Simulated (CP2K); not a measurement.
**C2H8OSi (SMILES CC[SiH2]O) at revPBE-D3(BJ)/TZV2P-MOLOPT-PBE-GTH (core potential)**

What is the energy change on altering one bond length of C2H8OSi at revPBE-D3(BJ)/TZV2P-MOLOPT-PBE-GTH (core potential)? 

Program for the calculation: CP2K 2026.2.

## Step 1: Starting point

The species is C2H8OSi (12 atoms), meant as a singlet with charge 0. SMILES: `CC[SiH2]O`. The shape is that of a PBE0-D4/def2-TZVP optimisation. This is one conformer, not always the lowest.

Bond lengths: C1–C2 1.526 Å, C2–Si3 1.868 Å, Si3–O4 1.653 Å, C1–H5 1.094 Å, C1–H6 1.093 Å, C1–H7 1.093 Å, C2–H8 1.096 Å, C2–H9 1.097 Å, Si3–H10 1.494 Å, Si3–H11 1.484 Å, O4–H12 0.957 Å. Some angles: C1–C2–Si3 113.6°, C2–Si3–O4 112.4°, C1–C2–H8 110.5°, C1–C2–H9 110.5°, Si3–C2–H8 108.4°, Si3–C2–H9 107.5°, C2–C1–H5 111.5°, C2–C1–H6 111.3°, C2–C1–H7 111.8°, C2–Si3–H10 108.7°.

## Step 2: A single-point energy at revPBE-D3(BJ)/TZV2P-MOLOPT-PBE-GTH (core potential)

molecule.xyz reads:

```xyz
12

C     -1.462000    -0.315100    -0.130400
C     -0.193100    -0.595200     0.670600
Si     1.348100     0.138200    -0.088600
O      1.258000     1.782700    -0.229600
H     -1.384700    -0.701300    -1.150800
H     -1.659100     0.758300    -0.198700
H     -2.341400    -0.775300     0.326800
H     -0.292100    -0.210900     1.691700
H     -0.031100    -1.675800     0.767200
H      1.555800    -0.473500    -1.435500
H      2.530600    -0.124900     0.769100
H      0.748100     2.137600    -0.957900
```

run.inp reads:

```
&FORCE_EVAL
    METHOD QUICKSTEP
    &DFT
        BASIS_SET_FILE_NAME BASIS_MOLOPT_UZH
        POTENTIAL_FILE_NAME POTENTIAL_UZH
        CHARGE 0
        MULTIPLICITY 1
        &QS
            METHOD GPW
            EPS_DEFAULT 1.0E-10
        &END
        &MGRID
            CUTOFF 400
            REL_CUTOFF 50
            NGRIDS 4
        &END
        ! cluster boundary conditions
        &POISSON
            PERIODIC NONE
            POISSON_SOLVER MULTIPOLE
        &END
        ! self-consistent field
        &SCF
            SCF_GUESS ATOMIC
            EPS_SCF 1.0E-06
            MAX_SCF 150
            ADDED_MOS 3
            &DIAGONALIZATION
                ALGORITHM STANDARD
            &END
            &MIXING
                METHOD BROYDEN_MIXING
                ALPHA 0.4
                NBUFFER 8
            &END
        &END
        ! functional
        &XC
            &XC_FUNCTIONAL
                &PBE
                    PARAMETRIZATION REVPBE
                &END
            &END
            &VDW_POTENTIAL
                POTENTIAL_TYPE PAIR_POTENTIAL
                &PAIR_POTENTIAL
                    TYPE DFTD3(BJ)
                    PARAMETER_FILE_NAME dftd3.dat
                    REFERENCE_FUNCTIONAL revPBE
                    R_CUTOFF 15
                &END
            &END
        &END
        &PRINT
            &MOMENTS
                PERIODIC F
                REFERENCE COM
                MAX_MOMENT 1
            &END
            &MO ON
                ENERGIES T
                OCCUPATION_NUMBERS T
                NDIGITS 6
                &EACH
                    QS_SCF 0
                &END
                ADD_LAST NUMERIC
            &END
            &HIRSHFELD OFF
            &END
        &END
    &END
    ! structure
    &SUBSYS
        ! vacuum box
        &CELL
            ABC [angstrom] 11.9 10.8 10.1
            PERIODIC NONE
        &END
        &TOPOLOGY
            COORD_FILE_NAME molecule.xyz
            COORD_FILE_FORMAT XYZ
            &CENTER_COORDINATES
            &END
        &END
        &KIND C
            BASIS_SET TZV2P-MOLOPT-PBE-GTH-q4
            POTENTIAL GTH-PBE-q4
        &END
        &KIND Si
            BASIS_SET TZV2P-MOLOPT-PBE-GTH-q4
            POTENTIAL GTH-PBE-q4
        &END
        &KIND O
            BASIS_SET TZV2P-MOLOPT-PBE-GTH-q6
            POTENTIAL GTH-PBE-q6
        &END
        &KIND H
            BASIS_SET TZV2P-MOLOPT-PBE-GTH-q1
            POTENTIAL GTH-PBE-q1
        &END
    &END
&END

&GLOBAL
    PROJECT run
    RUN_TYPE ENERGY
    PRINT_LEVEL MEDIUM
&END
```

Run with:

```
OMP_NUM_THREADS=1 cp2k.psmp -i run.inp -o run.out
```

Output (excerpt; [...] marks lines left out):

```text
CP2K| version string:                                       CP2K version 2026.2
[...]
 GLOBAL| Method name                                                        CP2K
[...]
 GLOBAL| Run type                                                         ENERGY
[...]
 DFT| Spin restricted Kohn-Sham (RKS) calculation                            RKS
 DFT| Multiplicity                                                             1
[...]
 DFT| Charge                                                                   0
[...]
 FUNCTIONAL| PBE:
[...]
 QS| Method:                                                                 GPW
[...]
 QS| Density cutoff [a.u.]:                                                200.0
[...]
 QS| Relative density cutoff [a.u.]:                                        25.0
[...]
                             - Atoms:                                         12
[...]
                             - Spherical basis functions:                    228
[...]
 Number of electrons:                                                         26
[...]
     1 NoMix/Diag. 0.40E+00    1.6     0.87876885       -35.5757987728 -3.56E+01
[...]
    22 Broy./Diag. 0.40E+00    2.1     0.00000043       -36.2071497171  2.18E-07
  *** SCF run converged in    22 steps ***
[...]
  Overlap energy of the core charge distribution:               0.00000149214146
  Self energy of the core charge distribution:                -89.71392315114697
  Core Hamiltonian energy:                                     26.66700240741194
  Hartree energy:                                              38.08233814407097
  Exchange-correlation energy:                                -11.22149340459785
  Dispersion energy:                                           -0.02107520498800
  Total energy:                                               -36.20714971710844
[...]
                     Mulliken Population Analysis
 #  Atom  Element  Kind  Atomic population                           Net charge
       1     C        1          3.835969                              0.164031
       2     C        1          3.833976                              0.166024
       3     Si       2          3.470749                              0.529251
       4     O        3          6.399440                             -0.399440
       5     H        4          1.071254                             -0.071254
       6     H        4          1.077316                             -0.077316
       7     H        4          1.047688                             -0.047688
       8     H        4          1.075843                             -0.075843
       9     H        4          1.083239                             -0.083239
      10     H        4          1.117745                             -0.117745
      11     H        4          1.103037                             -0.103037
      12     H        4          0.883745                              0.116255
[...]
  Dipole moment [Debye]
    X= -0.1427605E+01 Y= -0.3940419E+00 Z= -0.5890183E+00  Total=      1.5938213
 ENERGY| Total FORCE_EVAL ( QS ) energy [hartree]            -36.207149717108443
[...]
```

Run time: 45 s. Hardware: 1 thread of Arm Neoverse V2, shared host; peak memory 1.7 GiB.

## Step 3: The distorted shape at the same level

molecule.inp reads:

```
&GLOBAL
    PROJECT_NAME molecule
    RUN_TYPE ENERGY
    PRINT_LEVEL MEDIUM
&END
&FORCE_EVAL
    METHOD Quickstep
    &DFT
        BASIS_SET_FILE_NAME BASIS_MOLOPT_UZH
        POTENTIAL_FILE_NAME POTENTIAL_UZH
        CHARGE 0
        MULTIPLICITY 1
        &QS
            METHOD GPW
            EPS_DEFAULT 1.0E-10
        &END
        # plane-wave cutoff in Ry
        &MGRID
            CUTOFF 400
            REL_CUTOFF 50
            NGRIDS 4
        &END
        &POISSON
            PERIODIC NONE
            POISSON_SOLVER MULTIPOLE
        &END
        # SCF settings
        &SCF
            SCF_GUESS ATOMIC
            EPS_SCF 1.0E-06
            MAX_SCF 150
            ADDED_MOS 10
            &DIAGONALIZATION
                ALGORITHM STANDARD
            &END
            &MIXING
                METHOD BROYDEN_MIXING
                ALPHA 0.3
                NBUFFER 8
            &END
        &END
        &XC
            &XC_FUNCTIONAL
                &PBE
                    PARAMETRIZATION REVPBE
                &END
            &END
            &VDW_POTENTIAL
                POTENTIAL_TYPE PAIR_POTENTIAL
                &PAIR_POTENTIAL
                    TYPE DFTD3(BJ)
                    PARAMETER_FILE_NAME dftd3.dat
                    REFERENCE_FUNCTIONAL revPBE
                    R_CUTOFF 15
                &END
            &END
        &END
        # extra output
        &PRINT
            &MOMENTS
                PERIODIC F
                REFERENCE COM
                MAX_MOMENT 1
            &END
            &MO ON
                ENERGIES T
                OCCUPATION_NUMBERS T
                NDIGITS 6
                &EACH
                    QS_SCF 0
                &END
                ADD_LAST NUMERIC
            &END
            &HIRSHFELD OFF
            &END
        &END
    &END
    &SUBSYS
        # vacuum box
        &CELL
            ABC [angstrom] 12.9 10.8 10.5
            PERIODIC NONE
        &END
        &COORD
            C     -2.477139    -0.091016    -0.771212
            C     -0.193100    -0.595200     0.670600
            Si     1.348100     0.138200    -0.088600
            O      1.258000     1.782700    -0.229600
            H     -2.399839    -0.477216    -1.791612
            H     -2.674239     0.982384    -0.839512
            H     -3.356539    -0.551216    -0.314012
            H     -0.292100    -0.210900     1.691700
            H     -0.031100    -1.675800     0.767200
            H      1.555800    -0.473500    -1.435500
            H      2.530600    -0.124900     0.769100
            H      0.748100     2.137600    -0.957900
        &END
        &TOPOLOGY
            &CENTER_COORDINATES
            &END
        &END
        &KIND C
            BASIS_SET TZV2P-MOLOPT-PBE-GTH-q4
            POTENTIAL GTH-PBE-q4
        &END
        &KIND Si
            BASIS_SET TZV2P-MOLOPT-PBE-GTH-q4
            POTENTIAL GTH-PBE-q4
        &END
        &KIND O
            BASIS_SET TZV2P-MOLOPT-PBE-GTH-q6
            POTENTIAL GTH-PBE-q6
        &END
        &KIND H
            BASIS_SET TZV2P-MOLOPT-PBE-GTH-q1
            POTENTIAL GTH-PBE-q1
        &END
    &END
&END
```

Run with:

```
OMP_NUM_THREADS=1 cp2k.psmp -i molecule.inp > molecule.out 2>&1
```

Output (excerpt; [...] marks lines left out):

```text
CP2K| version string:                                       CP2K version 2026.2
[...]
 GLOBAL| Method name                                                        CP2K
[...]
 GLOBAL| Run type                                                         ENERGY
[...]
 DFT| Spin restricted Kohn-Sham (RKS) calculation                            RKS
 DFT| Multiplicity                                                             1
[...]
 DFT| Charge                                                                   0
[...]
 FUNCTIONAL| PBE:
[...]
 QS| Method:                                                                 GPW
[...]
 QS| Density cutoff [a.u.]:                                                200.0
[...]
 QS| Relative density cutoff [a.u.]:                                        25.0
[...]
                             - Atoms:                                         12
[...]
                             - Spherical basis functions:                    228
[...]
 Number of electrons:                                                         26
[...]
     1 NoMix/Diag. 0.30E+00    1.7     0.82289848       -35.3258939404 -3.53E+01
[...]
    25 Broy./Diag. 0.30E+00    2.0     0.00000077       -36.0652298724  2.18E-06
  *** SCF run converged in    25 steps ***
[...]
  Overlap energy of the core charge distribution:               0.00000148275445
  Self energy of the core charge distribution:                -89.71392315114697
  Core Hamiltonian energy:                                     26.21100190685879
  Hartree energy:                                              38.47527223498146
  Exchange-correlation energy:                                -11.01968201192980
  Dispersion energy:                                           -0.01790033396003
  Total energy:                                               -36.06522987244210
[...]
  Dipole moment [Debye]
    X= -0.1344070E+01 Y= -0.3276995E+00 Z= -0.6993611E+00  Total=      1.5501664
 ENERGY| Total FORCE_EVAL ( QS ) energy [hartree]            -36.065229872442096
[...]
```

It took 53 s on 1 thread of Arm Neoverse V2, shared host; peak memory 2 GiB.

## Step 4: Results

At revPBE-D3(BJ)/TZV2P-MOLOPT-PBE-GTH (core potential):

| quantity | value |
| --- | --- |
| first shape: total energy | -36.20715 Eh |
| first shape: dipole moment | 1.59 D |
| first shape: HOMO energy | -6.63 eV |
| first shape: LUMO energy | -0.46 eV |
| first shape: HOMO–LUMO gap | 6.18 eV |
| first shape: dispersion energy | -55.33 kJ/mol |
| distorted shape: total energy | -36.06523 Eh |
| distorted shape: dipole moment | 1.55 D |
| distorted shape: HOMO energy | -6.20 eV |
| distorted shape: LUMO energy | -3.70 eV |
| distorted shape: HOMO–LUMO gap | 2.49 eV |
| distorted shape: dispersion energy | -47.00 kJ/mol |
| energy change with the C1–C2 bond stretched from 1.526 to 2.748 Å | 3.862 eV |

In words: One bond (distorted shape) is far stretched, which a spin-restricted single reference describes badly; a broken-symmetry solution may lie lower. With the C1–C2 bond stretched from 1.526 to 2.748 Å the energy rises by 3.86 eV (373 kJ/mol). The first shape isn't relaxed at this level, so the change isn't measured from a minimum. A restricted reference can't describe the breaking bond well at this length.
